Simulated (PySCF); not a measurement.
# Es⁹⁰⁺: dipole response in even-tempered 18s13p5d5f4g

How polarisable is Es⁹⁰⁺ at the levels listed below?

The numbers are computed with PySCF 2.14.0 (unrestricted determinants in a Gaussian basis, no spin-orbit coupling in the energies), except any that are marked as measured or tabulated.

**1. What is computed**

```
Element     : einsteinium (Z = 99)
Basis       : an uncontracted even-tempered set (18 s from 82 bohr⁻², ratio 2.2; 13 p from 110 bohr⁻², ratio 2.2; 5 d from 400 bohr⁻², ratio 2.4; 5 f from 610 bohr⁻², ratio 2.4; 4 g from 910 bohr⁻², ratio 2.4)
Hamiltonian : the spin-free X2C one-electron Hamiltonian (Gaussian nucleus)
State 1     : Es⁹⁰⁺: [He] 2s2 2p5, 2P determinant
Methods     : UHF, PBE0
```

Outer shells as boxes (Hund's rule):

Es90+ [He] 2s2 2p5
```
[He] core
2s [↑↓]
2p [↑↓][↑↓][↑ ]
```

One driver process ran all states and methods and kept the integrals in memory. Each run is shown as a PySCF script that sums up its settings (the driver passes frozen orbitals as a list and adds second-order terms of double hybrids); the logs are those of the runs themselves. The driver starts from symmetry-adapted Hartree-Fock orbitals, holds the occupation by maximum overlap and uses a logarithmic radial grid for functionals, so a plain start would take other cycles.

The integrals over 153 functions and the set-up took 1.2 s of CPU time.

**2. Es⁹⁰⁺: the ladder of methods**

UHF:

Input file input.py:

```python
from pyscf import gto, scf, dft, mp, cc
mol = gto.M(atom="Es 0 0 0", charge=90, spin=1, symmetry="D2h",
            basis=gto.etbs([(0, 18, 82, 2.2), (1, 13, 110, 2.2), (2, 5, 400, 2.4), (3, 5, 610, 2.4), (4, 4, 910, 2.4)]),
            nucmod="G")
mf = scf.UHF(mol).sfx2c1e()
mf.irrep_nelec = {'Ag': (2, 2), 'B1u': (1, 1), 'B2u': (1, 1), 'B3u': (1, 0)}
mf.kernel()
```

Standard output:

```text
damping factor = 0
level_shift factor = 0
DIIS = <class 'pyscf.scf.diis.CDIIS'>
diis_start_cycle = 1
diis_space = 10
diis_damp = 0
SCF conv_tol = 1e-09
SCF conv_tol_grad = None
number electrons alpha = 5  beta = 4
cycle= 1 E= -20386.9432798098  delta_E= -0.00614  |g|= 0.0454  |ddm|= 0.0016
cycle= 2 E= -20386.9432811466  delta_E= -1.34e-06  |g|= 0.000718  |ddm|= 2.86e-05
cycle= 3 E= -20386.9432811469  delta_E= -3.6e-10  |g|= 1.19e-06  |ddm|= 5.07e-07
converged SCF energy = -20386.9432811469  <S^2> = 0.75000806  2S+1 = 2.0000081
```

It used 48 s of CPU time after the integrals (shared host).

Orbital energies by shell (radii are means over both spins):

```
shell  electrons  mean orbital energy (eV)  spread (eV)  rms radius (bohr)
 1s α          1                 -149886.1            0             0.0135
 1s β          1                 -149842.2            0             0.0135
 2s α          1                  -36727.7            0             0.0542
 2s β          1                  -36632.5            0             0.0542
 2p α          3                  -31814.9       59.859             0.0517
 2p β          2                  -31765.3            0             0.0517
```

⟨S²⟩ = 0.750, ⟨L²⟩ = 2.00.

The driver then solved the coupled dipole response at imaginary frequencies: mean α = 1.004e-05 bohr³ (xx, yy, zz: 1.476e-05, 7.675e-06, 7.675e-06), C₆ = 4.815e-08 au for a like pair.

Spin-orbit coupling, absent here, splits the open shell strongly.

PBE0:

input.py, as changed from the run before:

```diff
@@ -4,3 +4,3 @@
             nucmod="G")
-mf = scf.UHF(mol).sfx2c1e()
+mf = dft.UKS(mol, xc="PBE0").sfx2c1e()
 mf.irrep_nelec = {'Ag': (2, 2), 'B1u': (1, 1), 'B2u': (1, 1), 'B3u': (1, 0)}
```

Standard output:

```text
damping factor = 0
level_shift factor = 0
DIIS = <class 'pyscf.scf.diis.CDIIS'>
diis_start_cycle = 1
diis_space = 10
diis_damp = 0
SCF conv_tol = 1e-09
SCF conv_tol_grad = None
number electrons alpha = 5  beta = 4
XC functionals = PBE0
    C. Adamo and V. Barone.,  J. Chem. Phys. 110, 6158 (1999)
    M. Ernzerhof and G. E. Scuseria.,  J. Chem. Phys. 110, 5029 (1999)
cycle= 1 E= -20390.4116737498  delta_E= -0.0187  |g|= 0.0395  |ddm|= 0.00334
cycle= 2 E= -20390.4116740772  delta_E= -3.27e-07  |g|= 0.00043  |ddm|= 1.46e-05
cycle= 3 E= -20390.4116740772  delta_E= -6.55e-11  |g|= 7.58e-06  |ddm|= 2.15e-07
converged SCF energy = -20390.4116740772  <S^2> = 0.75000403  2S+1 = 2.000004
```

It used 35 s of CPU time after the integrals (shared host).

The driver then solved the coupled dipole response at imaginary frequencies: mean α = 1.005e-05 bohr³ (xx, yy, zz: 1.477e-05, 7.686e-06, 7.686e-06), C₆ = 4.821e-08 au for a like pair.

Radial density 4πr²ρ of Es⁹⁰⁺ at UHF, without picture-change correction:

```
r (bohr)   density  spin density
0.000292      14.9         0.000
0.000492      26.4         0.001
0.000827      44.9         0.004
 0.00139      72.5         0.016
 0.00234       108         0.070
 0.00394       143         0.291
 0.00662       153         1.162
  0.0111       125         4.084
  0.0187       102        11.161
  0.0315       135        19.263
  0.0530       110        14.850
  0.0892      21.1         2.881
   0.150     0.359         0.053
   0.252  0.000114         0.000
```

**3. Polarisabilities and C₆**

Es⁹⁰⁺, in atomic units:

```
method     mean α  C₆ (like pair)      S(−4)
   UHF  1.004e-05       4.815e-08  8.831e-11
  PBE0  1.005e-05       4.821e-08  8.942e-11
```

α(iu) at PBE0:

```
u (hartree)  α(iu) (bohr³)
          0      1.005e-05
       60.0      9.756e-06
        120      9.119e-06
        240      7.894e-06
        360      6.955e-06
        480      6.149e-06
        600      5.421e-06
        900      3.918e-06
       1200      2.852e-06
       1800      1.626e-06
       3000      7.004e-07
```

**4. What came out**

| quantity | value |
| --- | --- |
| α of Es⁹⁰⁺ | 1.004e-05 (UHF) to 1.005e-05 (PBE0) bohr³ |

A single London oscillator with the computed α and C₆ of Es⁹⁰⁺ at UHF would have ω = 4 C₆ / (3 α²) = 637 hartree. The basis is finite, and no extrapolation was made.
